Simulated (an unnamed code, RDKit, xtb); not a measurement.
**C6H7FS: which of the isomers drawn lies lowest?**

Which of a sample of isomers of C6H7FS is the most stable in the gas at 298.15 K, and what are its properties? The sample is small against all isomers, and the most stable one of this formula need not be in it.

The funnel: GFN2-xTB relaxations, single points with a density functional, relaxations at B3LYP/def2-SVP, harmonic vibrations (at GFN2-xTB), and a last energy at a higher level. All values are calculated.

### 1 Drawing up candidates

Isomers were taken from a list of plausible structures; this is a sample, not all of them. That gives 14 candidates, of which 1 could not be built in three dimensions.

```tsv
label	SMILES	spin
c007	FCS/C=C\C1=CC1	singlet
c278	FC[C@H]1[C@@]23C[C@@]12[C@@H]3S	singlet
c371	CC(=S)[C@@H]1C=C[C@H]1F	singlet
c398	C=C(C)CC(F)=C=S	singlet
c531	C=CS[C@H](F)C#CC	singlet
c704	C#C[C@@H]1SCC[C@H]1F	singlet
c735	C#C/C=C(\CF)SC	singlet
c775	Cc1ccc(CF)s1	singlet
c847	FCC(=S)C1=CCC1	singlet
c891	C#C[C@@H]1[C@H](C)S[C@@H]1F	singlet
c896	FCS[C@H]1[C@]23C[C@]12C3	singlet
c908	CC(=S)C#CCCF	singlet
c977	C#CC(=S)CCCF	singlet
```

Candidates are built by distance geometry, with a force field where one applies, in up to four conformers (letters a to d).

### 2 First filter: tight binding

All 26 starts are relaxed the same way. One of them, c891b (taken from a list of plausible isomers, embedded by distance geometry and MMFF94), in full:

File start.xyz:

```xyz
15
c891b
C      2.774257    -0.639192     0.427390
C      1.624415    -0.287707     0.544525
C      0.234537     0.136515     0.702691
C     -0.812991    -0.340679    -0.366381
C     -0.517512    -1.516179    -1.259553
C     -0.136997     1.645813     0.504188
F      0.961403     2.505548     0.511472
S     -0.662660     1.295041    -1.236792
H      3.790451    -0.895479     0.273466
H     -0.098688    -0.158347     1.743936
H     -1.795195    -0.444871     0.068438
H      0.455389    -1.383918    -1.774717
H     -1.261251    -1.665339    -1.982572
H     -0.473127    -2.415640    -0.680102
H     -0.898920     1.996917     1.064697
```

Launch:

```console
xtb start.xyz --gfn 2 --opt
```

The program printed, shortened:

```text
* xtb version 6.7.1
[...]
          :  # basis functions                  45          :
[...]
          :  # electrons                        44          :
[...]
          :  Hamiltonian                  GFN2-xTB          :
[...]
          :  net charge                          0          :
          :  unpaired electrons                  0          :
[...]
   *** convergence criteria satisfied after 11 iterations ***
[...]
   *** GEOMETRY OPTIMIZATION CONVERGED AFTER 36 ITERATIONS ***
[...]
   *** convergence criteria satisfied after 3 iterations ***
[...]
         ::                     SUMMARY                     ::
         :::::::::::::::::::::::::::::::::::::::::::::::::::::
         :: total energy             -24.308462911038 Eh    ::
         :: gradient norm              0.000434347166 Eh/a0 ::
         :: HOMO-LUMO gap              3.526289506851 eV    ::
         ::.................................................::
         :: SCC energy               -24.630743418852 Eh    ::
         :: -> isotropic ES            0.018076185095 Eh    ::
         :: -> anisotropic ES          0.000373652712 Eh    ::
         :: -> anisotropic XC          0.013093382495 Eh    ::
         :: -> dispersion             -0.012005783255 Eh    ::
         :: repulsion energy           0.322280507814 Eh    ::
         :: add. restraining           0.000000000000 Eh    ::
         :: total charge              -0.000000000000 e     ::
         :::::::::::::::::::::::::::::::::::::::::::::::::::::
[...]
        22        2.0000           -0.3785641             -10.3013 (HOMO)
        23                         -0.2489754              -6.7750 (LUMO)
[...]
     #   Z          covCN         q      C6AA      α(0)
     1   6          1.909    -0.093    33.668     9.371
     2   6          1.965    -0.017    31.515     9.066
     3   6          4.211    -0.005    20.582     6.443
     4   6          3.905     0.037    19.891     6.340
     5   6          3.775    -0.105    22.539     6.764
     6   6          3.716     0.191    17.688     6.009
     7   9          0.796    -0.228    11.529     4.011
     8  16          2.331    -0.176   148.511    20.511
     9   1          0.928     0.088     1.900     2.156
    10   1          0.924     0.058     2.221     2.330
    11   1          0.925     0.041     2.432     2.439
    12   1          0.925     0.063     2.166     2.301
    13   1          0.925     0.053     2.279     2.361
    14   1          0.925     0.049     2.328     2.386
[...]
     #   Z sym  total        # sym  WBO       # sym  WBO       # sym  WBO
 ---------------------------------------------------------------------------
     1   6      3.973 --     2      2.889     9      0.969
     2   6      3.979 --     1      2.889     3      1.050
     3   6      3.992 --     2      1.050     4      0.962     6      0.959
                            10      0.951
     4   6      3.974 --     5      1.026    11      0.973     8      0.965
                             3      0.962
     5   6      3.992 --     4      1.026    12      0.983    13      0.982
                            14      0.975
     6   6      3.903 --     8      0.976    15      0.965     3      0.959
                             7      0.957
     7   9      1.056 --     6      0.957
     8  16      2.069 --     6      0.976     4      0.965
     9   1      0.992 --     1      0.969
[...]
molecular dipole:
                 x           y           z       tot (Debye)
 q only:       -0.011      -0.778       0.549
   full:        0.174      -0.837       0.770       2.923
molecular quadrupole (traceless):
[...]
          | TOTAL ENERGY              -24.308462911038 Eh   |
          | GRADIENT NORM               0.000434347166 Eh/α |
          | HOMO-LUMO GAP               3.526289506851 eV   |
           -------------------------------------------------
[...]
```

### 3 What the search left

26 of the 26 relaxations converged; 1 ended on a minimum already found. 25 distinct structures remain, the lowest 22 here:

```tsv
label	start	SMILES after	spin	energy (kcal/mol)
c775a	drawn	Cc1ccc(CF)s1	singlet	0.0
c704a	drawn	C#C[C@@H]1SCC[C@H]1F	singlet	31.5
c704b	drawn	C#C[C@@H]1SCC[C@H]1F	singlet	32.0
c847a	drawn	FCC(=S)C1=CCC1	singlet	32.7
c847b	drawn	FCC(=S)C1=CCC1	singlet	33.2
c371a	drawn	CC(=S)[C@@H]1C=C[C@H]1F	singlet	39.5
c908b	drawn	CC(=S)C#CCCF	singlet	39.5
c908a	drawn	CC(=S)C#CCCF	singlet	40.3
c891b	drawn	C#C[C@@H]1[C@H](C)S[C@@H]1F	singlet	43.5
c398b	drawn	C=C(C)CC(F)=C=S	singlet	46.3
c398a	drawn	C=C(C)CC(F)=C=S	singlet	46.7
c977b	drawn	C#CC(=S)CCCF	singlet	47.4
c977a	drawn	C#CC(=S)CCCF	singlet	47.5
c398c	drawn	C=C(C)CC(F)=C=S	singlet	47.5
c977c	drawn	C#CC(=S)CCCF	singlet	47.9
c977d	drawn	C#CC(=S)CCCF	singlet	48.0
c735a	drawn	C#C/C=C(\CF)SC	singlet	55.7
c531a	drawn	C=CS[C@H](F)C#CC	singlet	56.7
c531b	drawn	C=CS[C@H](F)C#CC	singlet	58.2
c531c	drawn	C=CS[C@H](F)C#CC	singlet	58.9
c007a	drawn	FCS/C=C\C1=CC1	singlet	71.8
c007b	drawn	FCS/C=C\C1=CC1	singlet	71.9
```

### 4 Single points on the low minima

A choice of the minima (the low ones first, few conformers of a pattern, up to a cap) and the lowest that fell apart get a single point at r2SCAN-D4/def2-SVP on the tight-binding geometry, and one at HF/STO-3G for comparison. The lowest singlets are also tried as triplets at the same geometry (label ending in t). The first, c775a:

File input.yaml:

```yaml
crystal:
  periodic: [false, false, false]
  atoms:
    - symbol: C
      position_ang: [2.748104, 0.400252, -0.989135]
    - symbol: C
      position_ang: [1.368841, 0.027897, -0.578035]
    - symbol: C
      position_ang: [0.591671, -0.988041, -1.029326]
    - symbol: C
      position_ang: [-0.680327, -1.045850, -0.409683]
    - symbol: C
      position_ang: [-0.861213, -0.068251, 0.512515]
    - symbol: C
      position_ang: [-2.052674, 0.203154, 1.368467]
    - symbol: F
      position_ang: [-3.046600, -0.706638, 1.121408]
    - symbol: S
      position_ang: [0.536675, 0.951820, 0.640803]
    - symbol: H
      position_ang: [3.107001, -0.291706, -1.747148]
    - symbol: H
      position_ang: [2.769067, 1.410552, -1.396820]
    - symbol: H
      position_ang: [3.425688, 0.371272, -0.136371]
    - symbol: H
      position_ang: [0.910702, -1.683093, -1.785452]
    - symbol: H
      position_ang: [-1.428619, -1.782490, -0.639814]
    - symbol: H
      position_ang: [-1.805174, 0.124747, 2.435273]
    - symbol: H
      position_ang: [-2.472239, 1.197659, 1.167493]
basis:
  gaussian:
    orbitals: def2-SVP
hamiltonian:
  xc: r2scan
  dispersion: d4
scf:
  lower_state_search: off
```

Launch:

```console
dft run input.yaml --threads 4 --pin off --max-ram 7830MiB --events-out events.jsonl --progress --plain --runs-dir runs
```

The program printed, shortened:

```text
Warning: RAYON_NUM_THREADS=4 ignored (pool sized by the plan → 4); use --threads N
Functional definition: r2SCAN
  name "r2SCAN"
[...]
1707 factors; their error is unknown
[...]
mean field -19872.19777941 eV, -730.2897985338 hartree, gradient 8.7e-6 eV, S^2 0.000000; 0 other end points of the search recorded, 0 dependent functions left out
reference -19872.19779020 eV, -730.2897989303 hartree; 34, 34 occupied and 117, 117 virtual orbitals, 1707 factors
Total energy: -19872.30516681 eV, -730.2937449479 hartree
Checks for a lower state left out: stability, starts, cluster_reference, orbital_swaps, neighbouring_geometries, increment
```

Wall time 2.1 s (4 threads of Arm Neoverse V1, shared host); peak memory 0.2 GiB.

Relative energies in kcal/mol, each column from its lowest structure that stays in one piece:

```tsv
label	SMILES	spin	GFN2-xTB	HF/STO-3G	r2SCAN-D4/def2-SVP
c775a	Cc1ccc(CF)s1	singlet	0.0	0.0	0.0
c847a	FCC(=S)C1=CCC1	singlet	32.7	58.8	38.2
c704a	C#C[C@@H]1SCC[C@H]1F	singlet	31.5	26.6	41.4
c704b	C#C[C@@H]1SCC[C@H]1F	singlet	32.0	27.0	44.1
c847at	FCC(=S)C1=CCC1	triplet	–	–	77.6
c775at	Cc1ccc(CF)s1	triplet	–	–	81.2
c704at	C#C[C@@H]1SCC[C@H]1F	triplet	–	–	147.2
```

### 5 Relaxing the best candidates

3 candidates are relaxed at B3LYP/def2-SVP (chosen among the lowest in one piece). The first, c775a:

File input.yaml:

```yaml
crystal:
  periodic: [false, false, false]
  atoms:
    - {symbol: C, position_ang: [2.748104, 0.400252, -0.989135]}
    - {symbol: C, position_ang: [1.368841, 0.027897, -0.578035]}
    - {symbol: C, position_ang: [0.591671, -0.988041, -1.029326]}
    - {symbol: C, position_ang: [-0.680327, -1.045850, -0.409683]}
    - {symbol: C, position_ang: [-0.861213, -0.068251, 0.512515]}
    - {symbol: C, position_ang: [-2.052674, 0.203154, 1.368467]}
    - {symbol: F, position_ang: [-3.046600, -0.706638, 1.121408]}
    - {symbol: S, position_ang: [0.536675, 0.951820, 0.640803]}
    - {symbol: H, position_ang: [3.107001, -0.291706, -1.747148]}
    - {symbol: H, position_ang: [2.769067, 1.410552, -1.396820]}
    - {symbol: H, position_ang: [3.425688, 0.371272, -0.136371]}
    - {symbol: H, position_ang: [0.910702, -1.683093, -1.785452]}
    - {symbol: H, position_ang: [-1.428619, -1.782490, -0.639814]}
    - {symbol: H, position_ang: [-1.805174, 0.124747, 2.435273]}
    - {symbol: H, position_ang: [-2.472239, 1.197659, 1.167493]}
basis:
  gaussian: {orbitals: def2-SVP}
hamiltonian: {xc: {name: B3LYP}}
scf: {lower_state_search: off}
relax: {f_tol: 0.006}
```

Launch:

```console
dft run input.yaml --threads 4 --pin off --max-ram 7830MiB --events-out events.jsonl --progress --plain --runs-dir runs
```

The program printed, shortened:

```text
Warning: RAYON_NUM_THREADS=4 ignored (pool sized by the plan → 4); use --threads N
[...]
Functional definition: B3LYP
  name "B3LYP"
[...]
1706 factors; integrals over basis functions are off by at most 3.3e-4 eV
[...]
mean field -19878.25376934 eV, -730.5123520587 hartree, gradient 1.5e-6 eV, S^2 0.000000; 0 other end points of the search recorded, 0 dependent functions left out
[...]
reference -19878.25402818 eV, -730.5123615711 hartree; 34, 34 occupied and 117, 117 virtual orbitals, 1706 factors
relax step   1: F+E_penalty+E_count = -19878.25376934 eV  Δ(F+E_penalty+E_count) = +0.000e0 eV  max|allowed force component| = 5.000e-1 eV/Å  Δτ_max = 0.0000 Å  (18 SCF iters, accepted)
[...]
relax step   5: F+E_penalty+E_count = -19878.31809404 eV  Δ(F+E_penalty+E_count) = -2.469e-5 eV  max|allowed force component| = 1.150e-2 eV/Å  Δτ_max = 0.0043 Å  (14 SCF iters, accepted)
[...]
Atom 6 at    -3.057981    -0.744198     1.095670 Å, force     0.000266     0.000607     0.000150 eV/Å
Atom 7 at     0.541026     0.962694     0.645760 Å, force    -0.000361    -0.000363    -0.000351 eV/Å
Atom 8 at     3.127235    -0.296682    -1.770329 Å, force     0.000449    -0.000031    -0.000034 eV/Å
Atom 9 at     2.823717     1.422288    -1.423260 Å, force    -0.000143     0.000347     0.000219 eV/Å
Atom 10 at     3.486256     0.366034    -0.157974 Å, force     0.000160    -0.000491    -0.000054 eV/Å
Atom 11 at     0.917923    -1.692102    -1.793910 Å, force     0.000262    -0.000210    -0.000090 eV/Å
Atom 12 at    -1.463049    -1.781110    -0.617632 Å, force    -0.000280    -0.000322    -0.000408 eV/Å
Atom 13 at    -1.845589     0.129420     2.456032 Å, force     0.000366     0.000018     0.000025 eV/Å
Atom 14 at    -2.510765     1.198864     1.190251 Å, force    -0.000307     0.000173    -0.000025 eV/Å
Dipole moment:     0.302212     0.156776    -0.026530 e Å
Checks for a lower state left out: stability, starts, cluster_reference, orbital_swaps, neighbouring_geometries, increment
```

Wall time 15 s (4 threads of Arm Neoverse V1, shared host); peak memory 0.41 GiB.

Energy change by step (eV): 0.0000, -0.0592, -0.0641, -0.0643, -0.0643, -0.0643.

After the run. Bond lengths: C1–C2 1.499 Å, C2–C3 1.372 Å, C3–C4 1.431 Å, C4–C5 1.369 Å, C5–C6 1.501 Å, C6–F7 1.378 Å, C2–S8 1.751 Å, C5–S8 1.744 Å, C1–H9 1.100 Å, C1–H10 1.103 Å, C1–H11 1.103 Å, C3–H12 1.092 Å, C4–H13 1.090 Å, C6–H14 1.106 Å, C6–H15 1.106 Å. Some angles: C1–C2–C3 129.0°, C1–C2–S8 120.9°, C3–C2–S8 110.2°, C2–C3–C4 113.8°, C3–C4–C5 112.9°, C4–C5–C6 127.4°, C4–C5–S8 111.0°, C6–C5–S8 121.7°, C5–C6–F7 110.0°, C2–S8–C5 92.2°.

### 6 After refinement

```tsv
label	spin	r2SCAN-D4/def2-SVP (kcal/mol)	B3LYP/def2-SVP, relaxed (kcal/mol)	time
c775a	singlet	0.0	0.0	15 s
c847a	singlet	38.2	36.1	41 s
c704a	singlet	41.4	38.4	24 s
```

c775a: Bond lengths: C1–C2 1.499 Å, C2–C3 1.372 Å, C3–C4 1.431 Å, C4–C5 1.369 Å, C5–C6 1.501 Å, C6–F7 1.378 Å, C2–S8 1.751 Å, C5–S8 1.744 Å, C1–H9 1.100 Å, C1–H10 1.103 Å, C1–H11 1.103 Å, C3–H12 1.092 Å, C4–H13 1.090 Å, C6–H14 1.106 Å, C6–H15 1.106 Å. Some angles: C1–C2–C3 129.0°, C1–C2–S8 120.9°, C3–C2–S8 110.2°, C2–C3–C4 113.8°, C3–C4–C5 112.9°, C4–C5–C6 127.4°, C4–C5–S8 111.0°, C6–C5–S8 121.7°, C5–C6–F7 110.0°, C2–S8–C5 92.2°.

c847a: Bond lengths: C1–C2 1.516 Å, C2–C3 1.444 Å, C3–C4 1.364 Å, C4–C5 1.508 Å, C3–C6 1.520 Å, C5–C6 1.568 Å, C1–F7 1.381 Å, C2–S8 1.648 Å, C1–H9 1.105 Å, C1–H10 1.102 Å, C4–H11 1.091 Å, C5–H12 1.104 Å, C5–H13 1.104 Å, C6–H14 1.101 Å, C6–H15 1.101 Å. Some angles: C1–C2–C3 120.1°, C1–C2–S8 118.3°, C3–C2–S8 121.6°, C2–C1–F7 113.9°, C2–C3–C4 135.8°, C2–C3–C6 130.5°, C4–C3–C6 93.7°, C3–C4–C5 94.0°, C4–C5–C6 86.4°, C3–C6–C5 85.9°.

c704a: Bond lengths: C1–C2 1.212 Å, C2–C3 1.458 Å, C4–C5 1.529 Å, C3–C6 1.544 Å, C5–C6 1.521 Å, C6–F7 1.387 Å, C3–S8 1.872 Å, C4–S8 1.848 Å, C1–H9 1.074 Å, C3–H10 1.101 Å, C4–H11 1.099 Å, C4–H12 1.100 Å, C5–H13 1.102 Å, C5–H14 1.102 Å, C6–H15 1.102 Å. Some angles: C1–C2–C3 179.1°, C2–C3–C6 112.7°, C2–C3–S8 111.9°, C6–C3–S8 105.6°, C4–C5–C6 106.4°, C5–C4–S8 106.3°, C3–C6–C5 107.6°, C3–C6–F7 108.4°, C5–C6–F7 109.0°, C3–S8–C4 93.5°.

### 7 Are they minima? Harmonic frequencies

The lowest few in one piece go on as finalists. In this search the thermal terms come from GFN2-xTB at its own nearest minimum. The first, c775a:

File start.xyz:

```xyz
15
c775a
C      2.774653     0.404915    -0.999848
C      1.384084     0.037135    -0.578767
C      0.590099    -0.987576    -1.026744
C     -0.694104    -1.040856    -0.396898
C     -0.873642    -0.051593     0.532745
C     -2.088960     0.194053     1.379079
F     -3.057981    -0.744198     1.095670
S      0.541026     0.962694     0.645760
H      3.127235    -0.296682    -1.770329
H      2.823717     1.422288    -1.423260
H      3.486256     0.366034    -0.157974
H      0.917923    -1.692102    -1.793910
H     -1.463049    -1.781110    -0.617632
H     -1.845589     0.129420     2.456032
H     -2.510765     1.198864     1.190251
```

Launch:

```console
xtb start.xyz --gfn 2 --ohess tight
```

The program printed, shortened:

```text
* xtb version 6.7.1
[...]
          :  # basis functions                  45          :
[...]
          :  # electrons                        44          :
[...]
          :  Hamiltonian                  GFN2-xTB          :
[...]
          :  net charge                          0          :
          :  unpaired electrons                  0          :
[...]
   *** convergence criteria satisfied after 11 iterations ***
[...]
   *** GEOMETRY OPTIMIZATION CONVERGED AFTER 7 ITERATIONS ***
[...]
   *** convergence criteria satisfied after 3 iterations ***
[...]
         ::                     SUMMARY                     ::
         :::::::::::::::::::::::::::::::::::::::::::::::::::::
         :: total energy             -24.377826759140 Eh    ::
         :: gradient norm              0.000067054139 Eh/a0 ::
         :: HOMO-LUMO gap              3.805032842506 eV    ::
         ::.................................................::
         :: SCC energy               -24.679027845560 Eh    ::
         :: -> isotropic ES            0.015459457523 Eh    ::
         :: -> anisotropic ES          0.000650879364 Eh    ::
         :: -> anisotropic XC          0.004974071645 Eh    ::
         :: -> dispersion             -0.011661734844 Eh    ::
         :: repulsion energy           0.301201086420 Eh    ::
         :: add. restraining           0.000000000000 Eh    ::
         :: total charge              -0.000000000000 e     ::
         :::::::::::::::::::::::::::::::::::::::::::::::::::::
[...]
        22        2.0000           -0.3847067             -10.4684 (HOMO)
        23                         -0.2448743              -6.6634 (LUMO)
[...]
molecular dipole:
                 x           y           z       tot (Debye)
 q only:        0.837       0.384      -0.116
   full:        0.785       0.276      -0.179       2.164
molecular quadrupole (traceless):
[...]
          | TOTAL ENERGY              -24.377826759146 Eh   |
          | TOTAL ENTHALPY            -24.256564537348 Eh   |
          | TOTAL FREE ENERGY         -24.299879653395 Eh   |
          | GRADIENT NORM               0.000067200482 Eh/α |
[...]
```

### 8 Thermal terms of the finalists

As xtb prints them, at 298.15 K, with its own treatment of low modes:

```tsv
label	SMILES	spin	lowest mode (cm⁻¹)	zero-point (kcal/mol)	G − E (kcal/mol)
c775a	Cc1ccc(CF)s1	singlet	22	70.2	48.9
c847a	FCC(=S)C1=CCC1	singlet	24	70.0	48.7
c704a	C#C[C@@H]1SCC[C@H]1F	singlet	49	70.0	49.2
```

### 9 Energies at the top level

Single points at CCSD(T)/def2-SVP + MP2/def2-TZVPP - MP2/def2-SVP on the refined geometries decide the order.

c775a, CCSD(T)/def2-SVP:

File input.yaml:

```yaml
crystal:
  periodic: [false, false, false]
  atoms:
    - {symbol: C, position_ang: [2.774653, 0.404915, -0.999848]}
    - {symbol: C, position_ang: [1.384084, 0.037135, -0.578767]}
    - {symbol: C, position_ang: [0.590099, -0.987576, -1.026744]}
    - {symbol: C, position_ang: [-0.694104, -1.040856, -0.396898]}
    - {symbol: C, position_ang: [-0.873642, -0.051593, 0.532745]}
    - {symbol: C, position_ang: [-2.088960, 0.194053, 1.379079]}
    - {symbol: F, position_ang: [-3.057981, -0.744198, 1.095670]}
    - {symbol: S, position_ang: [0.541026, 0.962694, 0.645760]}
    - {symbol: H, position_ang: [3.127235, -0.296682, -1.770329]}
    - {symbol: H, position_ang: [2.823717, 1.422288, -1.423260]}
    - {symbol: H, position_ang: [3.486256, 0.366034, -0.157974]}
    - {symbol: H, position_ang: [0.917923, -1.692102, -1.793910]}
    - {symbol: H, position_ang: [-1.463049, -1.781110, -0.617632]}
    - {symbol: H, position_ang: [-1.845589, 0.129420, 2.456032]}
    - {symbol: H, position_ang: [-2.510765, 1.198864, 1.190251]}
basis:
  gaussian: {orbitals: def2-SVP}
correlation: {method: ccsd_t, frozen_orbitals: {C: 1, S: 5, H: 0, F: 1}}
```

Launch:

```console
dft run input.yaml --threads 4 --pin off --max-ram 7830MiB --events-out events.jsonl --progress --plain --runs-dir runs
```

The program printed, shortened:

```text
Warning: RAYON_NUM_THREADS=4 ignored (pool sized by the plan → 4); use --threads N
Functional definition: HF
  name "HF"
[...]
1529 factors; integrals over basis functions are off by at most 1.3e-3 eV
[...]
mean field -19805.89374423 eV, -727.8531701833 hartree, gradient 2.7e-6 eV, S^2 0.000000; 0 other end points of the search recorded, 0 dependent functions left out; unrestricted orbitals would lower it
12 core orbitals not correlated: weight in the atoms' cores, before any rotation towards them, 1.000 or more for the frozen orbitals, at most 0.000 for the correlated occupied ones
reference -19805.89374423 eV, -727.8531701833 hartree; 22, 22 occupied and 117, 117 virtual orbitals, 1529 factors
second order -30.45195049 eV of doubles, -0.00000000 eV of singles
cycle   1  -30.96072089 eV  change   -5.1e-1 eV  update   1.3e-1
[...]
cycle  10  -31.97644897 eV  change    1.5e-5 eV  update   2.2e-5
perturbative correction -1.19361810 eV, -0.0438646560 hartree
Total energy: -19839.06381129 eV, -729.0721476645 hartree
```

Run time: 44 s. Hardware: 4 threads of Arm Neoverse V1, shared host; peak memory 1.4 GiB.

(Part 1 of 2 ends here.)
